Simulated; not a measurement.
# MnPt3 (Pm-3m): how the settings move a single-point run

Aim: see which settings change the result for MnPt3 (Pm-3m), by how much, and at what cost.

Program: an electronic-structure code. Level of theory: reference: DFT PBE, scalar-relativistic, plane waves, PAW. These are calculated values, not measurements.

**1. Starting point**

Symmetry: Pm-3m, No. 221, cubic system. Conventional cell: a = 3.897 Å, b = 3.897 Å, c = 3.897 Å, α = 90.00°, β = 90.00°, γ = 90.00°. Mn (site symmetry m-3m) has 12 Pt at 2.76 Å as nearest neighbours. Pt (site symmetry 4/mmm) has 4 Mn at 2.76 Å and 8 Pt at 2.76 Å as nearest neighbours.

Coordinates:

```
Mn Pt
1.0
     3.89700    0.00000    0.00000
     0.00000    3.89700    0.00000
     0.00000    0.00000    3.89700
Mn Pt
1 3
Direct
  0.00000 0.00000 0.00000
  0.00000 0.50000 0.50000
  0.50000 0.00000 0.50000
  0.50000 0.50000 0.00000
```

**2. The reference run**

File input.yaml:

```yaml
crystal:
  lattice:
    - [3.8969996648, 0.0, 0.0]
    - [0.0, 3.8969996648, 0.0]
    - [0.0, 0.0, 3.8969996648]
  atoms:
    - { symbol: Mn, position: [0.0, 0.0, 0.0], spin: 3.5 }
    - { symbol: Pt, position: [0.0, 0.5, 0.5] }
    - { symbol: Pt, position: [0.5, 0.0, 0.5] }
    - { symbol: Pt, position: [0.5, 0.5, 0.0] }
basis:
  ecutwfc: 420
  ecutrho_ratio: 4
kpoints:
  mp_grid: { grid: [10, 10, 10] }
hamiltonian:
  xc: pbe
scf:
  occupations: { method: gaussian, width: 0.05 }
output:
  forces: true
  stress: true
  eigenvalues: true
  populations: true
magnetization:
  spin_polarized: true
```

The run is started by

```bash
dft run input.yaml --threads 4 --pin off --max-ram 9216MiB --backend cpu --events-out ev --progress --plain --runs-dir out
```

**3. Changing settings: mixing.algorithm anderson, mixing.beta 0.1**

Edit input.yaml of step 2 so:

```diff
@@ -19,2 +19,3 @@
   occupations: { method: gaussian, width: 0.05 }
+  mixing: { algorithm: anderson, beta: 0.1 }
 output:
@@ -22,4 +23,6 @@
   stress: true
-  eigenvalues: true
-  populations: true
+  write_density: true
+  write_potential: true
+  elf: true
+  volumetric_format: npy
 magnetization:
```

**4. Variant: mp_grid.grid [3, 3, 3], mp_grid.shift [0.5, 0.5, 0.5]**

Edit input.yaml of step 2 so:

```diff
@@ -14,3 +14,3 @@
 kpoints:
-  mp_grid: { grid: [10, 10, 10] }
+  mp_grid: { grid: [3, 3, 3], shift: [0.5, 0.5, 0.5] }
 hamiltonian:
@@ -22,4 +22,2 @@
   stress: true
-  eigenvalues: true
-  populations: true
 magnetization:
```

**5. Changing settings: xc_grid 3, mp_grid.grid [15, 15, 15], accuracy high**

Edit input.yaml of step 2 so:

```diff
@@ -13,4 +13,5 @@
   ecutrho_ratio: 4
+  xc_grid: 3
 kpoints:
-  mp_grid: { grid: [10, 10, 10] }
+  mp_grid: { grid: [15, 15, 15] }
 hamiltonian:
@@ -22,5 +23,8 @@
   stress: true
-  eigenvalues: true
-  populations: true
+  write_density: true
+  write_potential: true
+  elf: true
+  volumetric_format: npy
 magnetization:
   spin_polarized: true
+accuracy: high
```

**6. Changing settings: starting moments, xc rpbe, n_extra_bands 8**

File input.yaml:

```yaml
crystal:
  lattice:
    - [3.8969996648, 0.0, 0.0]
    - [0.0, 3.8969996648, 0.0]
    - [0.0, 0.0, 3.8969996648]
  atoms:
    - { symbol: Mn, position: [0.0, 0.0, 0.0], spin: 3.5 }
    - { symbol: Pt, position: [0.0, 0.5, 0.5], spin: 1.0 }
    - { symbol: Pt, position: [0.5, 0.0, 0.5], spin: 3.0 }
    - { symbol: Pt, position: [0.5, 0.5, 0.0], spin: 2.0 }
basis:
  ecutwfc: 420
  ecutrho_ratio: 4
kpoints:
  mp_grid: { grid: [10, 10, 10] }
hamiltonian:
  xc: rpbe
scf:
  occupations: { method: gaussian, width: 0.05 }
  n_extra_bands: 8
output:
  forces: true
  stress: true
magnetization:
  spin_polarized: true
```

**Question.** What will these runs give? Wanted: for each run, ending; energy change; pressure; gap; abs. moment; force.

As calculated:

```tsv
run	ending	energy change	pressure (GPa)	gap (eV)	abs. moment (μB)	force (eV/Å)	cycles	time
reference	converged	0	5.3	0.00	4.44	0.00	11	16 s (other work)
1: mixing.algorithm anderson, mixing.beta 0.1	converged	0.0 meV/atom	5.3	0.00	4.44	0.00	25	20 s
2: mp_grid.grid [3, 3, 3], mp_grid.shift [0.5, 0.5, 0.5]	converged	-40.4 meV/atom	5.5	0.00	4.94	0.00	13	2.6 s
3: xc_grid 3, mp_grid.grid [15, 15, 15], accuracy high	converged	-1.9 meV/atom	5.3	0.00	4.47	0.00	15	31 s
4: starting moments, xc rpbe, n_extra_bands 8	converged	not comparable	10.0	0.00	4.49	0.00	12	39 s
```

Times don't compare one to one where runs were asked for different outputs or read a saved state (see the inputs); cycles count all SCF loops of a run, searches for a lower state included, where those made up much of it.

Residual by cycle in the longest SCF loop of each run; runs are numbered as in the table. The quantity is the density residual dr2, in eV.

```tsv
cycle	reference	run 1	run 2	run 3	run 4
1	30.6	30.6	29.9	30.7	18.6
3	0.731	1.06	0.629	0.752	0.68
5	0.0255	0.235	0.0117	0.0263	0.0342
8	4.9e-6	0.006	6.1e-5	4.9e-6	8.0e-6
10	9.0e-8	0.0022	9.5e-7	2.0e-7	4.6e-7
12	-	1.2e-4	2.3e-8	9.5e-10	1.0e-9
14	-	5.1e-5	-	1.3e-12	-
16	-	6.1e-6	-	-	-
18	-	3.1e-6	-	-	-
21	-	8.3e-7	-	-	-
23	-	1.4e-7	-	-	-
25	-	6.2e-8	-	-	-
```

**Reading.** Among the runs that keep the physical model, «mp_grid.grid [3, 3, 3], mp_grid.shift [0.5, 0.5, 0.5]» moves the energy most (-40.4 meV/atom) and «mixing.algorithm anderson, mixing.beta 0.1» least (0.0 meV/atom). The pressure spans 5.3 to 10.0 GPa over the reference and the variants of the same charge on sound settings (3 of 4 variants).

Timing: 5 timed runs behind this (inputs of 4 atoms) took 2.6 to 39 s of wall time each (median 20 s), on 4 threads of Intel Xeon at 2.5 GHz (Skylake/Cascade Lake). For example: PBE single point, 16 s. The hosts were shared, and the program was a development build.
